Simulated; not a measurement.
# Iron, dhcp under LDA: structure, energy and stiffness, part 2 of 2

Aim: take iron in the dhcp structure, relax it, solve it on a dense k-mesh, then scale the cell to 7 volumes from 88 to 112 % of the relaxed one and try a fit of the equation of state. The start is antiferromagnetic (alternate layers). The k-meshes are 14×14×4 for the relaxation; 20×20×6 for the dense run; 17×17×5 for the volumes.

DFT, LDA (PW92), plane waves (420 eV) with PAW, scalar-relativistic. Earlier steps stand in the parts before.

## (5) Volume × 0.92

Input file input.yaml:

```yaml
crystal:
  lattice:
    - [2.3303480992, 0.0, 0.0]
    - [-1.1651740496, 2.0181406536, 0.0]
    - [0.0, 0.0, 7.5018247982]
  atoms:
    - { symbol: Fe, position: [0.0, 1.0, 0.0], spin: 2.5 }
    - { symbol: Fe, position: [0.0, 1.0, 0.5], spin: 2.5 }
    - { symbol: Fe, position: [0.3333333333, 0.6666666667, 0.25], spin: -2.5 }
    - { symbol: Fe, position: [0.6666666667, 0.3333333333, 0.75], spin: -2.5 }
hamiltonian:
  xc: lda
  pseudopotentials:
    kind: paw
    paw:
      Fe: "pseudopotentials/Fe.paw"
basis:
  ecutwfc: 420
  fft_grid_basis: typed
kpoints:
  mp_grid: { grid: [17, 17, 5], shift: [0, 0, 0] }
magnetization:
  spin_polarized: true
scf:
  occupations: { method: fermi_dirac, width: 0.05 }
  lower_state_search: "off"
output:
  stress: true
```

Output, shortened:

```text
Warning: <dir> the record states the generating functional pbe (its physics header spells it `PBE`), which answers neither for hamiltonian.xc's functional nor for the lda family's — results may be inconsistent (PPs are generated against a specific XC)
Warning: RAYON_NUM_THREADS=2 ignored (pool sized by the plan → 2); use --threads N
[...]
Pseudopotentials: kind: paw
Pseudopotential: Fe, paw, valence charge 16, recommended cutoff 420 eV (normal), <dir>
Functional definition: SPW92
[...]
Crystal: 4 atoms, lattice volume = 35.281 Å³
Basis set: ecut = 420 eV, 661 PW (Γ)
Bands: 45, of which v1, the nominal top of the filled ones, is band 32 counted from 1 (31 counted from 0)
Symmetry: 24 space group operations
Space group: P63/mmc (ITA 194), of the structure as read, at distance tolerance 3.3e-5 Å
Magnetic group: BNS 194.263 (UNI 1493), of the structure as read, at distance tolerance 3.3e-5 Å
k-points: 99 of 1445
[...]
Starting moments: Σ|m| = 10 μB on 4 of 4 sites
Starting magnetic order: compensated ferrimagnet; no operation exchanges its spin sublattices
[...]
SCF iter  29: F=-17679.867882 eV  HF=-17679.867882 eV  |F-HF|=1.22e-9  |Δ(HF+E_count)|=  2.55e-10  Δρ=1.24e-6 (↑8.55e-7 ↓1.24e-6)  dr2=1.23e-9  dr2_m=2.18e-11  M=0.000 μB ∫|m|=0.000 μB  ethr=2.09e-12  ⟨swp⟩=1.0  Hψ=23957  notcnv=0
WARN: the starting moments were not kept: the SCF closed with an absolute magnetisation of 1.6e-5 μB, where they sum to 10 μB in size (4 sites). That is at most 0.1 of that sum. Measured as dr2_m measures the in/out step, that magnetisation stands 1.2e-10 eV from none, at or under the [...]
SCF converged after 29 iterations
Magnetization: 0.0000 μB (32.0000 up, 32.0000 down)
Absolute magnetization: 0.0000 μB (∫|ρ↑−ρ↓|, with the PAW one-centre terms)
Spin contamination: 0.0000 ħ² per cell (⟨S²⟩ above its minimum at these occupations)
Per-site moments (μB) at R_I (Å): [(4.330619834579676e-6, 0.9521077307589954), (4.330619834520279e-6, 0.9521077307589952), (-3.7224190667324303e-6, 0.9521077307589954), (-3.7224190665923514e-6, 0.9521077307589952)]
Free energy (F): -17679.867882 eV
[...]
E sigma→0 (E₀):  -17679.842414 eV
Entropy (-TS):   -0.050935 eV (-12.734 meV/atom)
Fermi energy:    24.557033 eV
[...]
--- Stress (GPa, compression-positive) ---
       34.751273       0.000000       0.000000
        0.000000      34.751273       0.000000
        0.000000       0.000000      35.035352
  P = ⅓ Tr σ = 34.8460 GPa (348.460 kbar)
```

Wall time 23 s (2 threads of Intel Xeon Platinum 8375C at 2.90GHz (Ice Lake), shared host); peak memory 0.49 GiB.

## (6) Volume × 0.96

Changes to input.yaml since step 5:

```diff
@@ -2,5 +2,5 @@
   lattice:
-    - [2.3303480992, 0.0, 0.0]
-    - [-1.1651740496, 2.0181406536, 0.0]
-    - [0.0, 0.0, 7.5018247982]
+    - [2.3636432847, 0.0, 0.0]
+    - [-1.1818216424, 2.04697513, 0.0]
+    - [0.0, 0.0, 7.609008205]
   atoms:
```

Output, shortened:

```text
Warning: <dir> the record states the generating functional pbe (its physics header spells it `PBE`), which answers neither for hamiltonian.xc's functional nor for the lda family's — results may be inconsistent (PPs are generated against a specific XC)
Warning: RAYON_NUM_THREADS=2 ignored (pool sized by the plan → 2); use --threads N
[...]
[... 3 set-up lines as earlier in the session ...]
[...]
Crystal: 4 atoms, lattice volume = 36.815 Å³
Basis set: ecut = 420 eV, 709 PW (Γ)
Bands: 45, of which v1, the nominal top of the filled ones, is band 32 counted from 1 (31 counted from 0)
[... 2 set-up lines as earlier in the session ...]
Magnetic group: BNS 194.263 (UNI 1493), of the structure as read, at distance tolerance 3.3e-5 Å
k-points: 99 of 1445
[...]
Starting moments: Σ|m| = 10 μB on 4 of 4 sites
Starting magnetic order: compensated ferrimagnet; no operation exchanges its spin sublattices
[...]
SCF iter  29: F=-17680.105472 eV  HF=-17680.105472 eV  |F-HF|=2.51e-9  |Δ(HF+E_count)|=  1.89e-10  Δρ=1.20e-6 (↑1.14e-6 ↓1.20e-6)  dr2=2.58e-9  dr2_m=2.19e-12  M=0.000 μB ∫|m|=0.000 μB  ethr=1.00e-12  ⟨swp⟩=1.0  Hψ=20614  notcnv=0
WARN: the starting moments were not kept: the SCF closed with an absolute magnetisation of 1.7e-5 μB, where they sum to 10 μB in size (4 sites). That is at most 0.1 of that sum. Measured as dr2_m measures the in/out step, that magnetisation stands 2.3e-10 eV from none, at or under the [...]
SCF converged after 29 iterations
Magnetization: 0.0000 μB (32.0000 up, 32.0000 down)
Absolute magnetization: 0.0000 μB (∫|ρ↑−ρ↓|, with the PAW one-centre terms)
Spin contamination: 0.0000 ħ² per cell (⟨S²⟩ above its minimum at these occupations)
Per-site moments (μB) at R_I (Å): [(-1.9731813435096503e-8, 0.9657111076599686), (-1.973181358063342e-8, 0.9657111076599684), (7.959101603887423e-6, 0.9657111076599686), (7.959101603996475e-6, 0.9657111076599684)]
Free energy (F): -17680.105472 eV
[...]
E sigma→0 (E₀):  -17680.078665 eV
Entropy (-TS):   -0.053615 eV (-13.404 meV/atom)
Fermi energy:    23.352073 eV
[...]
--- Stress (GPa, compression-positive) ---
       15.508934       0.000000       0.000000
        0.000000      15.508934       0.000000
        0.000000       0.000000      15.476541
  P = ⅓ Tr σ = 15.4981 GPa (154.981 kbar)
```

Wall time 24 s (2 threads of Intel Xeon Platinum 8375C at 2.90GHz (Ice Lake), shared host); peak memory 0.51 GiB.

## (7) Volume × 1.0

Changes to input.yaml since step 6:

```diff
@@ -2,5 +2,5 @@
   lattice:
-    - [2.3636432847, 0.0, 0.0]
-    - [-1.1818216424, 2.04697513, 0.0]
-    - [0.0, 0.0, 7.609008205]
+    - [2.3960259839, 0.0, 0.0]
+    - [-1.1980129919, 2.0750193701, 0.0]
+    - [0.0, 0.0, 7.7132541481]
   atoms:
@@ -28 +28,5 @@
   stress: true
+  write_density: true
+  write_potential: true
+  elf: true
+  volumetric_format: npy
```

Output, shortened:

```text
Warning: <dir> the record states the generating functional pbe (its physics header spells it `PBE`), which answers neither for hamiltonian.xc's functional nor for the lda family's — results may be inconsistent (PPs are generated against a specific XC)
Warning: RAYON_NUM_THREADS=2 ignored (pool sized by the plan → 2); use --threads N
[...]
[... 3 set-up lines as earlier in the session ...]
[...]
Crystal: 4 atoms, lattice volume = 38.349 Å³
Basis set: ecut = 420 eV, 727 PW (Γ)
Bands: 45, of which v1, the nominal top of the filled ones, is band 32 counted from 1 (31 counted from 0)
[... 2 set-up lines as earlier in the session ...]
Magnetic group: BNS 194.263 (UNI 1493), of the structure as read, at distance tolerance 3.4e-5 Å
k-points: 99 of 1445
[...]
Starting moments: Σ|m| = 10 μB on 4 of 4 sites
[...]
SCF iter  34: F=-17680.176900 eV  HF=-17680.176900 eV  |F-HF|=1.38e-8  |Δ(HF+E_count)|=  4.04e-10  Δρ=2.88e-6 (↑2.88e-6 ↓2.86e-6)  dr2=1.41e-8  dr2_m=4.89e-11  M=-0.001 μB ∫|m|=0.001 μB  ethr=1.00e-12  ⟨swp⟩=5.0  Hψ=43633  notcnv=0
[...]
SCF converged after 34 iterations
Magnetization: -0.0006 μB (31.9997 up, 32.0003 down)
Absolute magnetization: 0.0006 μB (∫|ρ↑−ρ↓|, with the PAW one-centre terms)
Spin contamination: 0.0000 ħ² per cell (⟨S²⟩ above its minimum at these occupations)
Per-site moments (μB) at R_I (Å): [(-2.0483807536773413e-5, 0.9789416710282133), (-2.0483807536782012e-5, 0.9789416710282133), (-0.00026374843496427414, 0.9789416710282133), (-0.0002637484349644541, 0.9789416710282133)]
Free energy (F): -17680.176900 eV
[...]
E sigma→0 (E₀):  -17680.148752 eV
Entropy (-TS):   -0.056296 eV (-14.074 meV/atom)
Fermi energy:    22.241306 eV
[...]
--- Stress (GPa, compression-positive) ---
        0.104388       0.000000       0.000000
        0.000000       0.104388       0.000000
        0.000000       0.000000      -0.188927
  P = ⅓ Tr σ = 0.0066 GPa (0.066 kbar)
--- Band table (eV; the first three rows and the last of 198) ---
[...]
```

It took 36 s on 2 threads of Intel Xeon Platinum 8375C at 2.90GHz (Ice Lake), shared host; peak memory 0.54 GiB.

Density in a lattice plane of the grid's cell (edges 2.40 and 7.71 Å, at 0.000 of the third edge), which holds Fe. It is the smooth density of the valence electrons, not physical close to the nuclei.

Ten even steps from ' ' (0.34 e/Å³) to '@' (35.47 e/Å³):
```
--::          ::
                
                
                
                
                
                
                
--::          ::
@@++..      ..++
--::          ::
                
                
                
                
                
                
                
--::          ::
@@++..      ..++
```
Columns run along the first of these edges and rows up along the second, over one cell in 8 and 20 even steps from the bottom left corner. Atoms in the plane (fractional): Fe at (1.00, 0.00), Fe at (1.00, 0.50).

## (8) Volume × 1.04

Changes to input.yaml since step 7:

```diff
@@ -2,5 +2,5 @@
   lattice:
-    - [2.3960259839, 0.0, 0.0]
-    - [-1.1980129919, 2.0750193701, 0.0]
-    - [0.0, 0.0, 7.7132541481]
+    - [2.4275562573, 0.0, 0.0]
+    - [-1.2137781287, 2.102325388, 0.0]
+    - [0.0, 0.0, 7.8147559742]
   atoms:
```

Output, shortened:

```text
Warning: <dir> the record states the generating functional pbe (its physics header spells it `PBE`), which answers neither for hamiltonian.xc's functional nor for the lda family's — results may be inconsistent (PPs are generated against a specific XC)
Warning: RAYON_NUM_THREADS=2 ignored (pool sized by the plan → 2); use --threads N
[...]
[... 3 set-up lines as earlier in the session ...]
[...]
Crystal: 4 atoms, lattice volume = 39.883 Å³
Basis set: ecut = 420 eV, 753 PW (Γ)
Bands: 45, of which v1, the nominal top of the filled ones, is band 32 counted from 1 (31 counted from 0)
[... 2 set-up lines as earlier in the session ...]
Magnetic group: BNS 194.263 (UNI 1493), of the structure as read, at distance tolerance 3.4e-5 Å
k-points: 99 of 1445
[...]
Starting moments: Σ|m| = 10 μB on 4 of 4 sites
[...]
SCF iter  30: F=-17680.116016 eV  HF=-17680.116016 eV  |F-HF|=8.26e-10  |Δ(HF+E_count)|=  1.64e-10  Δρ=1.00e-6 (↑6.14e-7 ↓1.00e-6)  dr2=8.76e-10  dr2_m=6.38e-11  M=-0.508 μB ∫|m|=0.568 μB  ethr=6.35e-12  ⟨swp⟩=5.0  Hψ=43177  notcnv=0
[...]
SCF converged after 30 iterations
Magnetization: -0.5080 μB (31.7460 up, 32.2540 down)
Absolute magnetization: 0.5887 μB (∫|ρ↑−ρ↓|, with the PAW one-centre terms)
Spin contamination: 0.0219 ħ² per cell (⟨S²⟩ above its minimum at these occupations)
Per-site moments (μB) at R_I (Å): [(0.0008210789273870295, 0.9918239597934531), (0.0008210789273870137, 0.991823959793453), (-0.25424999525990727, 0.9918239597934531), (-0.25424999525990744, 0.991823959793453)]
Free energy (F): -17680.116016 eV
[...]
E sigma→0 (E₀):  -17680.088657 eV
Entropy (-TS):   -0.054718 eV (-13.679 meV/atom)
Fermi energy:    21.220302 eV
[...]
--- Stress (GPa, compression-positive) ---
      -12.090869      -0.000000       0.000000
       -0.000000     -12.090869       0.000000
        0.000000       0.000000     -12.477198
  P = ⅓ Tr σ = -12.2196 GPa (-122.196 kbar)
--- Band table (eV; the first three rows and the last of 198) ---
[...]
```

Wall time 29 s (2 threads of Intel Xeon Platinum 8375C at 2.90GHz (Ice Lake), shared host); peak memory 0.54 GiB.

## (9) Volume × 1.08

Changes to input.yaml since step 8:

```diff
@@ -2,5 +2,5 @@
   lattice:
-    - [2.4275562573, 0.0, 0.0]
-    - [-1.2137781287, 2.102325388, 0.0]
-    - [0.0, 0.0, 7.8147559742]
+    - [2.45828808, 0.0, 0.0]
+    - [-1.22914404, 2.1289399271, 0.0]
+    - [0.0, 0.0, 7.9136874383]
   atoms:
```

Output, shortened:

```text
Warning: <dir> the record states the generating functional pbe (its physics header spells it `PBE`), which answers neither for hamiltonian.xc's functional nor for the lda family's — results may be inconsistent (PPs are generated against a specific XC)
Warning: RAYON_NUM_THREADS=2 ignored (pool sized by the plan → 2); use --threads N
[...]
[... 3 set-up lines as earlier in the session ...]
[...]
Crystal: 4 atoms, lattice volume = 41.417 Å³
Basis set: ecut = 420 eV, 777 PW (Γ)
Bands: 45, of which v1, the nominal top of the filled ones, is band 32 counted from 1 (31 counted from 0)
[... 1 set-up line as earlier in the session ...]
Space group: P63/mmc (ITA 194), of the structure as read, at distance tolerance 3.5e-5 Å
Magnetic group: BNS 194.263 (UNI 1493), of the structure as read, at distance tolerance 3.5e-5 Å
k-points: 99 of 1445
[...]
Starting moments: Σ|m| = 10 μB on 4 of 4 sites
[...]
SCF iter  31: F=-17679.951090 eV  HF=-17679.951090 eV  |F-HF|=4.01e-9  |Δ(HF+E_count)|=   2.78e-9  Δρ=2.39e-6 (↑2.19e-6 ↓2.39e-6)  dr2=4.03e-9  dr2_m=2.06e-10  M=-0.768 μB ∫|m|=0.955 μB  ethr=5.67e-12  ⟨swp⟩=4.9  Hψ=44070  notcnv=0
[...]
SCF converged after 31 iterations
Magnetization: -0.7681 μB (31.6159 up, 32.3841 down)
Absolute magnetization: 0.9754 μB (∫|ρ↑−ρ↓|, with the PAW one-centre terms)
Spin contamination: 0.0588 ħ² per cell (⟨S²⟩ above its minimum at these occupations)
Per-site moments (μB) at R_I (Å): [(0.03354184008838109, 1.0043800263937148), (0.033541840088381084, 1.0043800263937146), (-0.4181317036265354, 1.0043800263937148), (-0.4181317036265355, 1.0043800263937146)]
Free energy (F): -17679.951090 eV
[...]
E sigma→0 (E₀):  -17679.924529 eV
Entropy (-TS):   -0.053122 eV (-13.280 meV/atom)
Fermi energy:    20.277301 eV
[...]
--- Stress (GPa, compression-positive) ---
      -21.772174       0.000000       0.000000
        0.000000     -21.772174       0.000000
        0.000000       0.000000     -21.994461
  P = ⅓ Tr σ = -21.8463 GPa (-218.463 kbar)
--- Band table (eV; the first three rows and the last of 198) ---
[...]
```

Wall time 28 s (2 threads of Intel Xeon Platinum 8375C at 2.90GHz (Ice Lake), shared host); peak memory 0.55 GiB.

## (10) Volume × 1.12

Changes to input.yaml since step 9:

```diff
@@ -2,5 +2,5 @@
   lattice:
-    - [2.45828808, 0.0, 0.0]
-    - [-1.22914404, 2.1289399271, 0.0]
-    - [0.0, 0.0, 7.9136874383]
+    - [2.4882701578, 0.0, 0.0]
+    - [-1.2441350789, 2.1549051681, 0.0]
+    - [0.0, 0.0, 8.010205334]
   atoms:
@@ -28,5 +28 @@
   stress: true
-  write_density: true
-  write_potential: true
-  elf: true
-  volumetric_format: npy
```

Output, shortened:

```text
Warning: <dir> the record states the generating functional pbe (its physics header spells it `PBE`), which answers neither for hamiltonian.xc's functional nor for the lda family's — results may be inconsistent (PPs are generated against a specific XC)
Warning: RAYON_NUM_THREADS=2 ignored (pool sized by the plan → 2); use --threads N
[...]
[... 3 set-up lines as earlier in the session ...]
[...]
Crystal: 4 atoms, lattice volume = 42.951 Å³
Basis set: ecut = 420 eV, 813 PW (Γ)
Bands: 45, of which v1, the nominal top of the filled ones, is band 32 counted from 1 (31 counted from 0)
[... 2 set-up lines as earlier in the session ...]
Magnetic group: BNS 194.263 (UNI 1493), of the structure as read, at distance tolerance 3.5e-5 Å
k-points: 99 of 1445
[...]
Starting moments: Σ|m| = 10 μB on 4 of 4 sites
[...]
spin-set hold released at iteration 15 (site moments contracting): the magnetisation degrees of freedom join the quasi-Newton model from the next iteration; the mixer history was flushed
[...]
SCF iter  30: F=-17679.704881 eV  HF=-17679.704881 eV  |F-HF|=1.81e-8  |Δ(HF+E_count)|=   6.94e-9  Δρ=6.15e-6 (↑1.74e-6 ↓6.15e-6)  dr2=2.06e-8  dr2_m=2.53e-9  M=-0.982 μB ∫|m|=1.525 μB  ethr=7.50e-11  ⟨swp⟩=2.1  Hψ=25841  notcnv=0
[...]
SCF converged after 30 iterations
Magnetization: -0.9822 μB (31.5089 up, 32.4911 down)
Absolute magnetization: 1.5255 μB (∫|ρ↑−ρ↓|, with the PAW one-centre terms)
Spin contamination: 0.1447 ħ² per cell (⟨S²⟩ above its minimum at these occupations)
Per-site moments (μB) at R_I (Å): [(0.12376749853349653, 1.0166297705691196), (0.12376749853349653, 1.0166297705691196), (-0.6169349026719636, 1.0166297705691196), (-0.6169349026719635, 1.0166297705691196)]
Free energy (F): -17679.704881 eV
[...]
E sigma→0 (E₀):  -17679.678347 eV
Entropy (-TS):   -0.053069 eV (-13.267 meV/atom)
Fermi energy:    19.406158 eV
[...]
--- Stress (GPa, compression-positive) ---
      -29.308607       0.000000       0.000000
       -0.000000     -29.308607       0.000000
        0.000000       0.000000     -28.981904
  P = ⅓ Tr σ = -29.1997 GPa (-291.997 kbar)
```

Run time: 26 s. Hardware: 2 threads of Intel Xeon Platinum 8375C at 2.90GHz (Ice Lake), shared host; peak memory 0.54 GiB.

## (11) Fitting the volumes

All volumes keep the relaxed shape and fractional coordinates.

| V (Å³/atom) | E − lowest (meV/atom) | P from the stress (GPa) | largest moment (μB) |
| --- | --- | --- | --- |
| 8.437 | 187.5 | 59.02 | 0.00 |
| 8.820 | 76.6 | 34.85 | 0.00 |
| 9.204 | 17.5 | 15.50 | 0.00 |
| 9.587 | 0.0 | 0.01 | 0.00 |
| 9.971 | 15.0 | -12.22 | 0.25 |
| 10.354 | 56.1 | -21.85 | 0.42 |
| 10.738 | 117.6 | -29.20 | 0.62 |

No single fit is made: the magnetic state changes along the curve.

## (12) Outcome

What follows sums up all 2 parts.

| quantity | value |
| --- | --- |
| space group (spins left aside) | P6_3/mmc (No. 194) |
| conventional cell | a = 2.396 Å, c = 7.713 Å (c/a = 3.219) |
| volume | 9.587 Å³/atom |
| shortest distance | 2.373 Å |
| gap on the mesh | none (levels filled in part) |
| magnetic state | non-magnetic |
| relative to bcc, ferromagnetic | -97 meV/atom |

In words: The relaxation shrank the cell by 18.6 % in volume. It lies 97 meV/atom below the element's reference form at the same level (bcc, ferromagnetic, from a run of its own), so this level prefers it, against what is seen in nature. The moments die out: the run ends non-magnetic. Levels at the Fermi energy are filled in part, as in a metal. The symmetry was held, so the structure may be unstable against distortions that break it.
